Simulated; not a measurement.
# TaC2: from a guess to a relaxed structure

Aim: relax a trial structure of TaC2 and see where it ends.

Program: an electronic-structure code. Level of theory: DFT PBE, scalar-relativistic, plane waves, PAW. These are calculated values, not measurements.

## (1) Starting point

It takes space group Fd-3m (No. 227, cubic). Conventional cell: a = 7.133 Å, b = 7.133 Å, c = 7.133 Å, α = 90.00°, β = 90.00°, γ = 90.00°. Around Ta (site symmetry -43m) lie 12 C at 2.96 Å and 4 Ta at 3.09 Å. C (site symmetry -3m) is surrounded by 6 C at 2.52 Å and 6 Ta at 2.96 Å.

As a file:

```
Ta C
1.0
     0.00000    3.56647    3.56647
     3.56647    0.00000    3.56647
     3.56647    3.56647    0.00000
Ta C
2 4
Direct
  0.50000 0.50000 0.50000
  0.75000 0.75000 0.75000
  0.12500 0.12500 0.12500
  0.62500 0.12500 0.12500
  0.12500 0.12500 0.62500
  0.12500 0.62500 0.12500
```

A structure generator made this guess: species swapped into a database cell of TiCo2 (Fd-3m, No. 227), with Ta on the Ti sites and C on the Co sites. The dimensions are guesses.

## (2) A first look at the guess

Contents of input.yaml:

```yaml
crystal:
  lattice:
    - [0.0, 3.56647289, 3.56647289]
    - [3.56647289, 0.0, 3.56647289]
    - [3.56647289, 3.56647289, 0.0]
  atoms:
    - { symbol: Ta, position: [0.5, 0.5, 0.5] }
    - { symbol: Ta, position: [0.75, 0.75, 0.75] }
    - { symbol: C, position: [0.125, 0.125, 0.125] }
    - { symbol: C, position: [0.625, 0.125, 0.125] }
    - { symbol: C, position: [0.125, 0.125, 0.625] }
    - { symbol: C, position: [0.125, 0.625, 0.125] }
basis:
  ecutwfc: 420
kpoints:
  mp_grid: { grid: [4, 4, 4] }
hamiltonian:
  xc: pbe
scf:
  occupations: { method: gaussian, width: 0.1 }
  lower_state_search: "off"
output:
  forces: true
  stress: true
  eigenvalues: true
```

Run with:

```sh
dft run input.yaml --threads 1 --pin off --max-ram 2560MiB --backend cpu --events-out ev --progress --plain --runs-dir out
```

The program printed, shortened:

```text
Warning: RAYON_NUM_THREADS=1 ignored (pool sized by the plan → 1); use --threads N
[...]
Pseudopotentials: kind: paw
Pseudopotential: Ta, paw, valence charge 13, recommended cutoff 420 eV (normal), Ta.paw
Pseudopotential: C, paw, valence charge 4, recommended cutoff 420 eV (normal), C.paw
Functional definition: PBE
[...]
Crystal: 6 atoms, lattice volume = 90.729 Å³
Basis set: ecut = 420 eV, 1807 PW (Γ), exchange–correlation on 72×72×72 points (8 copies of the dense FFT grid, shifted against one another)
Bands: 27, of which v1, the nominal top of the filled ones, is band 21 counted from 1 (20 counted from 0)
Symmetry: 48 space group operations
Space group: Fd-3m (ITA 227), of the structure as read, at distance tolerance 4.5e-5 Å
[...]
Free energy (F): -20849.297626 eV
[...]
E sigma→0 (E₀):  -20849.283872 eV
Entropy (-TS):   -0.027509 eV (-4.585 meV/atom)
Fermi energy:    9.804492 eV
[...]
--- Forces (eV/Å), atoms counted from 1 ---
  atom   1  Ta     0.00000000     0.00000000    -0.00000000
  atom   2  Ta     0.00000000    -0.00000000     0.00000000
  atom   3  C      0.00000000    -0.00000000    -0.00000000
  atom   4  C     -0.00000000    -0.00000000    -0.00000000
  atom   5  C      0.00000000    -0.00000000     0.00000000
  atom   6  C      0.00000000    -0.00000000     0.00000000
[...]
--- Stress (GPa, compression-positive) ---
      -37.750563       0.000000       0.000000
        0.000000     -37.750563       0.000000
       -0.000000      -0.000000     -37.750563
  P = ⅓ Tr σ = -37.7506 GPa (-377.506 kbar)
--- Band table (eV; the first three rows and the last of 8) ---
[... band rows left out ...]
[...]
```

Wall time 1.1 s (1 thread of Intel Xeon Platinum 8488C (Sapphire Rapids), shared host); peak memory 0.38 GiB.

Read-out: pressure -37.8 GPa, largest force 0.00 eV/Å, gap on this mesh none (metal). A cheap, loose relaxation comes first.

(Continued in part 2 of 3.)
